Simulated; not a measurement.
**In2HgF3: what a guessed cell relaxes into**

The task: take a trial cell of In2HgF3 to zero force and stress.

Method: DFT PBE, scalar-relativistic, plane waves, PAW.

### Step 1. Starting point

It takes space group P3m1 (No. 156, trigonal). The conventional cell has a = 3.040 Å, b = 3.040 Å, c = 7.495 Å, α = 90.00°, β = 90.00°, γ = 120.00°. In (site symmetry 3m) is surrounded by 4 F at 1.88 Å. Hg (site symmetry 3m) is surrounded by 4 F at 1.84 Å. F (site symmetry 3m) has 3 Hg at 1.84 Å and 1 In at 1.88 Å as nearest neighbours. F (site symmetry 3m) is surrounded by 4 In at 1.88 Å. F (site symmetry 3m) is surrounded by 1 Hg at 1.84 Å and 3 In at 1.88 Å.

As a file:

```
In Hg F
1.0
     3.03980    0.00000    0.00000
    -1.51990    2.63254    0.00000
     0.00000    0.00000    7.49478
In Hg F
2 1 3
Direct
  0.00000 0.00000 0.25101
  0.33333 0.66667 0.59241
  0.66667 0.33333 0.92784
  0.00000 0.00000 0.00000
  0.33333 0.66667 0.34140
  0.66667 0.33333 0.68281
```

The cell is invented: close-packed anion layers stacked ABC|A, with sites between them filled layer by layer (P3m1, No. 156). Its size is a rough estimate.

### Step 2. Probe: one point on a coarse mesh

Input file input.yaml:

```yaml
crystal:
  lattice:
    - [3.03980096, 0.0, 0.0]
    - [-1.51990048, 2.63254486, 0.0]
    - [0.0, 0.0, 7.49478329]
  atoms:
    - { symbol: In, position: [0.0, 0.0, 0.25100894] }
    - { symbol: In, position: [0.33333333, 0.66666667, 0.59241351] }
    - { symbol: Hg, position: [0.66666667, 0.33333333, 0.92784167] }
    - { symbol: F, position: [0.0, 0.0, 0.0] }
    - { symbol: F, position: [0.33333333, 0.66666667, 0.34140457] }
    - { symbol: F, position: [0.66666667, 0.33333333, 0.68280913] }
basis:
  ecutwfc: 420
kpoints:
  mp_grid: { grid: [6, 6, 2] }
hamiltonian:
  xc: pbe
scf:
  occupations: { method: gaussian, width: 0.1 }
  lower_state_search: "off"
output:
  forces: true
  stress: true
  eigenvalues: true
```

Command:

```bash
$ dft run input.yaml --threads 1 --pin off --max-ram 2560MiB --backend cpu --events-out ev --progress --plain --runs-dir out
```

Output, cut to the lines that bear on the results:

```text
Warning: RAYON_NUM_THREADS=1 ignored (pool sized by the plan → 1); use --threads N
[...]
Pseudopotentials: kind: paw
Pseudopotential: In, paw, valence charge 13, recommended cutoff 420 eV (normal), In.paw
Pseudopotential: Hg, paw, valence charge 20, recommended cutoff 420 eV (normal), Hg.paw
Pseudopotential: F, paw, valence charge 7, recommended cutoff 420 eV (normal), F.paw
Functional definition: PBE
[...]
Crystal: 6 atoms, lattice volume = 59.976 Å³
Basis set: ecut = 420 eV, 1189 PW (Γ), exchange–correlation on 48×48×108 points (8 copies of the dense FFT grid, shifted against one another)
Bands: 41, of which v1, the nominal top of the filled ones, is band 34 counted from 1 (33 counted from 0)
Symmetry: 6 space group operations
[...]
SCF converged after 9 iterations
Free energy (F): -27407.877699 eV
[...]
E sigma→0 (E₀):  -27407.869492 eV
Entropy (-TS):   -0.016414 eV (-2.736 meV/atom)
Fermi energy:    23.141996 eV
[...]
--- Forces (eV/Å), atoms counted from 1 ---
  atom   1  In     0.00000000     0.00000000    -0.28363458
  atom   2  In    -0.00000000     0.00000000    -1.15609839
  atom   3  Hg     0.00000000     0.00000000     0.83840465
  atom   4  F      0.00000000    -0.00000000     3.01844464
  atom   5  F      0.00000000    -0.00000000     0.50477075
  atom   6  F     -0.00000000    -0.00000000    -2.92149038
[...]
--- Stress (GPa, compression-positive) ---
      222.594516      -0.000000       0.000000
       -0.000000     222.594516       0.000000
        0.000000       0.000000     222.131838
  P = ⅓ Tr σ = 222.4403 GPa (2224.403 kbar)
--- Band table (eV; the first three rows and the last of 14) ---
[...]
```

Wall time 6.4 s (1 thread of Arm Neoverse N1, shared host); peak memory 0.31 GiB.

Read-out: pressure 222.4 GPa, largest force 3.02 eV/Å, gap on this mesh none (metal). A guess like this is first relaxed loosely on the coarse mesh.

(Continued in part 2 of 3.)
